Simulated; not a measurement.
# Ti6Cl: the cost of one run

Program: an electronic-structure code. Level of theory: DFT PBE, scalar-relativistic, plane waves, PAW. These are calculated values, not measurements.

2 further runs of the same task are left out: 1 that didn't finish, 1 set aside as unsound or not needed.

## 1. The starting structure

It takes space group P6/mmm (No. 191, hexagonal). Conventional cell: a = 4.579 Å, b = 4.579 Å, c = 2.832 Å, α = 90.00°, β = 90.00°, γ = 120.00°. Ti (site symmetry 6/mmm) has 14 Ti at 2.83 to 3.00 Å as nearest neighbours. Ti (site symmetry -6m2) is surrounded by 11 Ti at 2.64 to 3.00 Å.

Structure file:

```xyz
3
Lattice="4.5793 0.0000 0.0000 -2.2897 3.9658 0.0000 0.0000 0.0000 2.8320" Properties=species:S:1:pos:R:3 pbc="T T T"
Ti    0.0000    0.0000    0.0000
Ti    0.0000    2.6439    1.4160
Ti    2.2897    1.3219    1.4160
```

It goes back to an entry of the Materials Project, which need not be the stable form.

This cell was relaxed beforehand with the same method: volume 17.14 Å³/atom, gap on the mesh none (metal).

## 4. Plan of the scan

Atoms count from 1 in the order of the input.

Cl is moved over the surface cell; relaxed at each place: the height of the adsorbate's atoms; substrate rigid; the origin of the map has the adsorbate above Ti6.

First coordinate, position of Cl7 along the first surface vector, from above Ti6: 6 values from 0.000 to 0.833, periodic. Second coordinate, position of Cl7 along the second surface vector, from above Ti6: 10 values from 0.0 to 0.9, periodic.

Relaxed at each point: the height of the adsorbate's atoms; substrate rigid. Points are written as (first, second).

The two vectors of the plane (Å): (2.832, 0.000, 0.000); (0.000, 4.579, 0.000).

(The set-up runs are not shown.)

## 5. Grid point (3/6, 0/10) of the map's two axes

Contents of input.yaml:

```yaml
crystal:
  lattice:
    - [2.8319727849, 0.0, 0.0]
    - [0.0, 4.5793473376, 0.0]
    - [0.0, 0.0, 22.0506931396]
  atoms:
    - { symbol: Ti, position: [0.5, 0.0, 0.1814001934] }
    - { symbol: Ti, position: [0.0, 0.5, 0.2413504045] }
    - { symbol: Ti, position: [0.5, 0.0, 0.3013006156] }
    - { symbol: Ti, position: [0.5, 0.5, 0.3625816749] }
    - { symbol: Ti, position: [0.0, 0.0, 0.4208168374] }
    - { symbol: Ti, position: [0.5, 0.5, 0.478474444] }
    - { symbol: Cl, position: [1.0, 0.5, 0.5592199058] }
basis:
  ecutwfc: 420
kpoints:
  mp_grid: { grid: [9, 6, 1] }
hamiltonian:
  xc: pbe
  pseudopotentials: { kind: paw, paw: { folder: soft_1 } }
scf:
  occupations: { method: gaussian, width: 0.1 }
output:
  forces: true
  eigenvalues: true
relax:
  adjacent_minimum: "off"
  f_tol: 0.025
  max_steps: 16
  constraints: [{ sites: [0, 1, 2, 3, 4, 5] }, { sites: [6], fix: xy }]
efield:
  axis: 3
  dipole_correction: true
  ramp_width: 0.04
```

Run with:

```
$ dft run input.yaml --threads 2 --pin off --max-ram 6144MiB --backend cpu --events-out ev --progress --plain --runs-dir out
```

Q: Estimate wall time and peak memory on 2 threads of Arm Neoverse V1, shared host.

About 67 s, with a peak of 0.59 GiB.
